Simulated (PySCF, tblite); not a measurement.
# C₅H₇BrO: geometry, infrared bands and NMR shifts

Aim: predict the infrared bands and NMR shifts of C₅H₇BrO (`C=C(Br)O/C=C/C`).

Programs: tblite 0.8.0 and PySCF 2.14.0, with density-fitted response routines of our own. Each step states its level of theory. These are calculated values for one molecule in the gas phase, unless marked as measured. Atoms count from 0, in the outputs and in this text.

**1. The molecule as given**

14 atoms, charge 0, multiplicity 1; geometry from: force field or distance geometry start.

Bonds of the start (Å): C0–C1 1.34, C1–Br2 1.91, C1–O3 1.40, O3–C4 1.39, C4–C5 1.33, C5–C6 1.50, C0–H7 1.10, C0–H8 1.07, C4–H9 1.09, C5–H10 1.09, C6–H11 1.11, C6–H12 1.11, C6–H13 1.10.

**2. Relaxing the molecule with GFN2-xTB**

The job: settings as JSON, then the geometry in Å.

```
{"job": {"kind": "relax", "xc": "GFN2-xTB", "basis": "xTB"}, "charge": 0, "multiplicity": 1}
C      2.963200    -0.261400     0.709300
C      1.857100    -0.516500    -0.009200
Br     1.353300    -2.334300    -0.280100
O      1.140300     0.570100    -0.515400
C     -0.196500     0.768600    -0.180700
C     -1.168400    -0.068600    -0.526300
C     -2.560200     0.292200    -0.114000
H      3.272200     0.783600     0.886700
H      3.566100    -1.042200     1.134000
H     -0.488400     1.660400     0.370000
H     -0.951800    -0.985300    -1.081900
H     -2.614600     1.305800     0.333500
H     -3.193300     0.223900    -1.025700
H     -2.979600    -0.396700     0.633200
```

Command:

```console
$ OMP_NUM_THREADS=1 python probes_run.py task.json out
```

The driver reads the jobs from task.json and runs them one after another.

Standard output:

```text
step      E/eV     max force
  0    -608.27106    2.024
  1    -608.37920    0.948
  2    -608.43893    0.751
  3    -608.46905    0.605
  4    -608.50642    0.414
  5    -608.52654    0.374
  6    -608.53842    0.266
  7    -608.54374    0.267
  8    -608.54708    0.187
  9    -608.54960    0.134
 10    -608.55210    0.135
 11    -608.55429    0.110
 12    -608.55560    0.082
 13    -608.55644    0.068
 14    -608.55705    0.050
 15    -608.55752    0.056
 16    -608.55786    0.051
 17    -608.55813    0.045
 18    -608.55841    0.050
 19    -608.55869    0.050
 20    -608.55894    0.047
 21    -608.55917    0.036
 22    -608.55943    0.045
 23    -608.55973    0.050
 24    -608.56000    0.053
 25    -608.56026    0.059
 26    -608.56056    0.059
 27    -608.56105    0.086
 28    -608.56179    0.091
 29    -608.56278    0.095
 30    -608.56393    0.125
 31    -608.56533    0.132
 32    -608.56723    0.203
 33    -608.56971    0.238
 34    -608.57270    0.177
 35    -608.57584    0.200
 36    -608.57910    0.176
 37    -608.58029    0.313
 38    -608.58699    0.303
 39    -608.59199    0.202
 40    -608.59858    0.287
 41    -608.60274    0.184
 42    -608.60600    0.177
 43    -608.61187    0.237
 44    -608.61578    0.163
 45    -608.61837    0.153
 46    -608.62305    0.179
 47    -608.62562    0.152
 48    -608.62984    0.119
 49    -608.63248    0.086
 50    -608.63348    0.061
 51    -608.63397    0.057
 52    -608.63437    0.085
 53    -608.63479    0.072
 54    -608.63529    0.052
 55    -608.63579    0.054
 56    -608.63620    0.056
 57    -608.63666    0.072
 58    -608.63713    0.061
 59    -608.63760    0.049
 60    -608.63799    0.043
 61    -608.63826    0.044
 62    -608.63843    0.049
 63    -608.63862    0.044
 64    -608.63888    0.039
 65    -608.63931    0.062
 66    -608.63964    0.068
 67    -608.63998    0.054
 68    -608.64031    0.050
 69    -608.64062    0.035
 70    -608.64076    0.054
 71    -608.64096    0.054
 72    -608.64106    0.033
 73    -608.64115    0.023
 74    -608.64120    0.021
 75    -608.64126    0.016
 76    -608.64129    0.013
 77    -608.64131    0.010
 78    -608.64133    0.010
 79    -608.64136    0.013
 80    -608.64140    0.017
 81    -608.64147    0.021
 82    -608.64157    0.026
 83    -608.64171    0.036
 84    -608.64194    0.041
 85    -608.64251    0.068
 86    -608.64263    0.298
 87    -608.64476    0.128
 88    -608.64761    0.158
 89    -608.63740    0.297
 90    -608.64794    0.164
 91    -608.65087    0.656
 92    -608.66473    0.315
 93    -608.66635    0.631
 94    -608.69811    0.722
 95    -608.70303    0.176
 96    -608.71192    0.163
 97    -608.71785    0.357
 98    -608.72211    0.294
 99    -608.72506    0.292
100    -608.72940    0.226
101    -608.73110    0.228
102    -608.73367    0.277
103    -608.73550    0.291
104    -608.73637    0.267
105    -608.73712    0.242
106    -608.73780    0.224
107    -608.73874    0.220
108    -608.73978    0.222
109    -608.74098    0.233
110    -608.74229    0.251
111    -608.74349    0.265
112    -608.74440    0.275
113    -608.74501    0.274
114    -608.74546    0.277
115    -608.74576    0.278
116    -608.74592    0.281
117    -608.74597    0.278
118    -608.74597    0.277
119    -608.74597    0.277
120    -608.74598    0.277
121    -608.74599    0.276
122    -608.74602    0.272
123    -608.74608    0.268
124    -608.74618    0.260
125    -608.74634    0.250
126    -608.74656    0.242
127    -608.74681    0.237
128    -608.74711    0.236
129    -608.74753    0.238
130    -608.74821    0.240
131    -608.74938    0.237
132    -608.75140    0.226
133    -608.75469    0.204
134    -608.75937    0.217
135    -608.76501    0.186
136    -608.77021    0.125
137    -608.77332    0.078
138    -608.77430    0.108
139    -608.77380    0.148
140    -608.77516    0.036
141    -608.77529    0.029
142    -608.77538    0.034
143    -608.77542    0.018
144    -608.77544    0.019
145    -608.77546    0.014
146    -608.77549    0.016
147    -608.77552    0.017
148    -608.77557    0.022
149    -608.77565    0.037
150    -608.77574    0.045
151    -608.77586    0.043
152    -608.77598    0.031
153    -608.77609    0.030
154    -608.77620    0.025
155    -608.77627    0.018
156    -608.77631    0.012
157    -608.77633    0.010
158    -608.77634    0.007
```

Along the way: (not every step is listed)

| step | energy from step 0 (eV) | largest force (eV/Å) |
| --- | --- | --- |
| 0 | 0.0000 | 2.0238 |
| 1 | -0.1081 | 0.9482 |
| 2 | -0.1679 | 0.7513 |
| 3 | -0.1980 | 0.6053 |
| 4 | -0.2354 | 0.4142 |
| 5 | -0.2555 | 0.3738 |
| 6 | -0.2674 | 0.2660 |
| 7 | -0.2727 | 0.2669 |
| 8 | -0.2760 | 0.1873 |
| 22 | -0.2884 | 0.0452 |
| 36 | -0.3080 | 0.1765 |
| 50 | -0.3624 | 0.0615 |
| 64 | -0.3678 | 0.0393 |
| 78 | -0.3703 | 0.0100 |
| 92 | -0.3937 | 0.3151 |
| 106 | -0.4667 | 0.2244 |
| 120 | -0.4749 | 0.2773 |
| 134 | -0.4883 | 0.2173 |
| 148 | -0.5045 | 0.0221 |
| 153 | -0.5050 | 0.0296 |
| 154 | -0.5051 | 0.0246 |
| 155 | -0.5052 | 0.0181 |
| 156 | -0.5052 | 0.0119 |
| 157 | -0.5053 | 0.0104 |
| 158 | -0.5053 | 0.0073 |

Distances of close pairs at the start and the end, largest changes first:

| bond | before (Å) | after (Å) | change (Å) |
| --- | --- | --- | --- |
| C1–O3 | 1.397 | 1.336 | -0.061 |
| C1–Br2 | 1.906 | 1.940 | +0.034 |
| C0–H7 | 1.104 | 1.076 | -0.028 |
| C6–H12 | 1.112 | 1.089 | -0.023 |
| C6–H11 | 1.109 | 1.087 | -0.023 |
| C0–C1 | 1.343 | 1.321 | -0.023 |
| O3–C4 | 1.392 | 1.377 | -0.016 |
| C5–H10 | 1.094 | 1.082 | -0.012 |

The next job starts from the end point, and lists it.

**3. Infrared spectrum with GFN2-xTB**

The job: settings as JSON, then the geometry in Å.

```
{"job": {"kind": "ir", "xc": "GFN2-xTB", "basis": "xTB"}, "charge": 0, "multiplicity": 1}
C      2.893868    -0.356073    -0.048529
C      1.727844    -0.360051     0.571841
Br     1.007567    -2.029390     1.248181
O      1.023004     0.730517     0.886602
C     -0.323703     0.798029     0.609713
C     -0.974752     0.085300    -0.295711
C     -2.439006     0.210595    -0.536950
H      3.298152     0.564159    -0.431646
H      3.467098    -1.254367    -0.173001
H     -0.794030     1.548444     1.228083
H     -0.453275    -0.637371    -0.909054
H     -2.875837     0.977460     0.096871
H     -2.625795     0.461490    -1.580252
H     -2.931812    -0.739215    -0.332656
```

Standard output:

```text
mode    cm-1     km/mol
  1      56.2      1.41
  2      95.7      0.42
  3     132.2      0.49
  4     199.4      2.27
  5     236.2      0.69
  6     280.9      2.47
  7     323.3      5.87
  8     388.6      6.07
  9     456.3      1.06
 10     514.3     15.75
 11     630.5     16.04
 12     714.6     10.79
 13     731.5      1.85
 14     849.5     30.78
 15     897.6     15.18
 16     964.3     16.01
 17     989.5     28.34
 18    1038.8      0.06
 19    1069.0    115.81
 20    1139.2     27.36
 21    1148.2    337.31
 22    1261.4     26.20
 23    1278.2      4.61
 24    1366.6      5.66
 25    1403.4      7.22
 26    1472.1      5.29
 27    1480.6      4.93
 28    1690.8    159.13
 29    1716.3     39.71
 30    3005.0     19.77
 31    3019.9     18.92
 32    3048.4      9.25
 33    3069.7     28.73
 34    3087.5     39.98
 35    3122.1      1.63
 36    3174.0     13.58
```

The strongest bands and the atoms that carry them (share of the mass-weighted mode):

| cm⁻¹ | km/mol | atoms |
| --- | --- | --- |
| 850 | 30.8 | H8 42 %, H7 35 %, C0 21 % |
| 990 | 28.3 | H9 30 %, H10 30 %, H12 16 % |
| 1069 | 115.8 | C1 26 %, H7 19 %, C0 13 % |
| 1148 | 337.3 | O3 45 %, C4 24 %, C1 13 % |
| 1691 | 159.1 | C1 53 %, C0 39 % |
| 1716 | 39.7 | C5 48 %, C4 43 % |
| 3070 | 28.7 | H10 75 %, H9 12 % |
| 3088 | 40.0 | H9 81 %, H10 11 % |

**4. Shielding tensors: PBE0/pcSseg-1**

Settings changed since step 3:

```diff
@@ -1,2 +1,2 @@
-{"job": {"kind": "ir", "xc": "GFN2-xTB", "basis": "xTB"}, "charge": 0, "multiplicity": 1}
+{"job": {"kind": "nmr", "xc": "PBE0", "basis": "pcSseg-1"}, "charge": 0, "multiplicity": 1}
 C      2.893868    -0.356073    -0.048529
```

Method: GIAO PBE0/pcSseg-1 NMR shielding, non-relativistic, gas phase.

Standard output:

```text
coarse grid: 55720 points
cycle   1  E = -2843.0644636276  dE = -2.082e-01  |g| = 8.809e-01  |ddm| = 3.484e+00
cycle   2  E = -2843.0030331770  dE =  6.143e-02  |g| = 8.589e-01  |ddm| = 9.347e-01
cycle   3  E = -2843.1269677767  dE = -1.239e-01  |g| = 2.559e-01  |ddm| = 7.478e-01
cycle   4  E = -2843.1411893346  dE = -1.422e-02  |g| = 8.297e-02  |ddm| = 2.480e-01
cycle   5  E = -2843.1426026400  dE = -1.413e-03  |g| = 2.446e-02  |ddm| = 8.578e-02
cycle   6  E = -2843.1427085849  dE = -1.059e-04  |g| = 6.231e-03  |ddm| = 2.141e-02
cycle   7  E = -2843.1427168222  dE = -8.237e-06  |g| = 1.652e-03  |ddm| = 6.350e-03
final grid: 117928 points
cycle   8  E = -2843.1427221123  dE =  1.107e-06  |g| = 2.741e-03  |ddm| = 3.818e-03
cycle   9  E = -2843.1427186773  dE =  3.435e-06  |g| = 4.676e-03  |ddm| = 5.584e-03
cycle  10  E = -2843.1427239445  dE = -5.267e-06  |g| = 2.482e-04  |ddm| = 3.494e-03
cycle  11  E = -2843.1427239577  dE = -1.317e-08  |g| = 4.016e-05  |ddm| = 2.514e-04
cycle  12  E = -2843.1427239580  dE = -2.974e-10  |g| = 1.789e-05  |ddm| = 5.144e-05
converged SCF energy = -2843.1427239580

GIAO shielding tensors (ppm)
atom      isotropic    diamagn.    paramagn.     s11        s22        s33       span
  0 C       79.557     254.308    -174.750    -14.565    108.712    144.525    159.090
  1 C       26.439     252.507    -226.068    -63.635     58.370     84.583    148.218
  2 Br    1982.689    3122.854   -1140.165   1306.375   1721.407   2920.284   1613.910
  3 O      129.793     396.497    -266.704     52.372    125.970    211.036    158.664
  4 C       38.641     251.980    -213.339    -56.752     81.004     91.670    148.422
  5 C       66.464     260.448    -193.984    -30.064     63.517    165.938    196.002
  6 C      170.629     245.829     -75.200    156.741    168.072    187.072     30.331
  7 H       26.465      30.618      -4.153     22.909     24.464     32.022      9.113
  8 H       26.691      30.144      -3.453     23.668     23.856     32.551      8.884
  9 H       25.466      31.693      -6.226     22.300     26.335     27.763      5.463
 10 H       26.398      34.146      -7.749     23.206     24.267     31.720      8.515
 11 H       30.105      28.728       1.377     26.233     28.895     35.187      8.954
 12 H       29.856      27.904       1.952     25.413     27.427     36.728     11.315
 13 H       29.729      27.950       1.779     25.015     28.418     35.756     10.741
```

It took 43 s on 1 thread of Arm Neoverse N1, shared host; peak memory 0.78 GiB.

Shifts follow as δ = σ(reference) − σ, with reference shieldings (ppm) from runs at the same level and on the same kind of geometry: 1H TMS 31.72, 13C TMS 186.9, 17O H2O 336.1, 79Br HBr 2622. The references are single molecules in the gas phase, so shifts against H2O, NH3, PH3, H3PO4 or CFCl3 are not on the usual liquid scales and can be off by tens of ppm. Atoms listed in one row are averaged.

| atoms | environment | σ (ppm) | δ (ppm) | δ scaled to CDCl3 |
| --- | --- | --- | --- | --- |
| C1 | alkene carbon bearing oxygen | 26.4 | 160.5 | 139.9 |
| C4 | alkene carbon bearing oxygen | 38.6 | 148.3 | 142.8 |
| C5 | β carbon of an enol-ether or enamine type C=C | 66.5 | 120.5 | 115.7 |
| C0 | β carbon of an enol-ether or enamine type C=C | 79.6 | 107.4 | 102.9 |
| C6 | allylic methyl carbon | 170.6 | 16.3 | 14.0 |
| H9 | hydrogen on an alkene carbon bearing oxygen | 25.47 | 6.25 | 6.00 |
| H10 | hydrogen on a β carbon of an enol-ether or enamine type C=C | 26.40 | 5.32 | 5.12 |
| H7 | hydrogen on a β carbon of an enol-ether or enamine type C=C | 26.46 | 5.25 | 5.06 |
| H8 | hydrogen on a β carbon of an enol-ether or enamine type C=C | 26.69 | 5.03 | 4.84 |
| H11, H12, H13 | hydrogen on an allylic methyl carbon | 29.90 | 1.82 | 1.82 |
| Br2 | bromine bonded to C | 1983 | 639 | – |
| O3 | ether oxygen | 129.8 | 206.3 | – |

The scaled column applies a straight-line fit of computed shieldings to shifts measured in CDCl3, with any fitted terms for Cl, Br or S neighbours (root-mean-square error 0.16 ppm for H, 1.9 ppm for C).

Charges from the same density, by scheme (e):

| atoms | Mulliken | IAO | Hirshfeld | ESP fit |
| --- | --- | --- | --- | --- |
| C0 | -0.09 | -0.37 | -0.13 | -0.40 |
| C1 | 0.07 | 0.14 | 0.08 | 0.03 |
| Br2 | -0.12 | -0.04 | -0.04 | -0.06 |
| O3 | -0.41 | -0.27 | -0.09 | -0.08 |
| C4 | 0.16 | 0.02 | 0.01 | -0.21 |
| C5 | -0.28 | -0.18 | -0.07 | 0.07 |
| C6 | -0.21 | -0.42 | -0.11 | -0.56 |

Mayer bond orders: C0–C1 1.87, C1–Br2 1.00, C1–O3 1.01, O3–C4 0.94, C4–C5 1.87, C5–C6 1.06.

**5. Summary of results**

| quantity | value |
| --- | --- |
| strongest single infrared mode (GFN2-xTB) | 1148 cm⁻¹, 337 km/mol |
| zero-point energy (GFN2-xTB) | 65.8 kcal/mol |
| 13C shifts against TMS (PBE0/pcSseg-1) | 160.5, 148.3, 120.5, 107.4, 16.3 ppm |
| 1H shifts against TMS (PBE0/pcSseg-1, means over atoms taken as alike) | 6.25, 5.32, 5.25, 5.03, 1.82 ppm |
| 79Br shifts against HBr (PBE0/pcSseg-1) | 639 ppm |
| 17O shifts against H2O (PBE0/pcSseg-1) | 206.3 ppm |

Relaxing lowered the energy by 0.505 eV in 158 steps; the close pair that moved most is C1–O3, from 1.397 to 1.336 Å. All 36 modes are real, so the xTB geometry is a minimum. The strongest single mode, at 1148 cm⁻¹, is carried by O3, C4, C1. Unscaled tight-binding wavenumbers are off by several per cent, some by more. Its intensities can rank the bands wrongly. C1 stands next to heavy halogen, whose spin-orbit shielding this run leaves out, so the computed shift lies too far downfield, most of all for carbon beside Br or I. The most deshielded hydrogen is H9 (hydrogen on an alkene carbon bearing oxygen), at 6.25 ppm: attached to an sp2 carbon and in the plane of the double bond. At PBE0/pcSseg-1: Shielding is most anisotropic at Br2 (span 1614 ppm, paramagnetic term -1140 ppm). Spin-orbit coupling is left out, which matters for shieldings and couplings at and beside the heavy atoms.
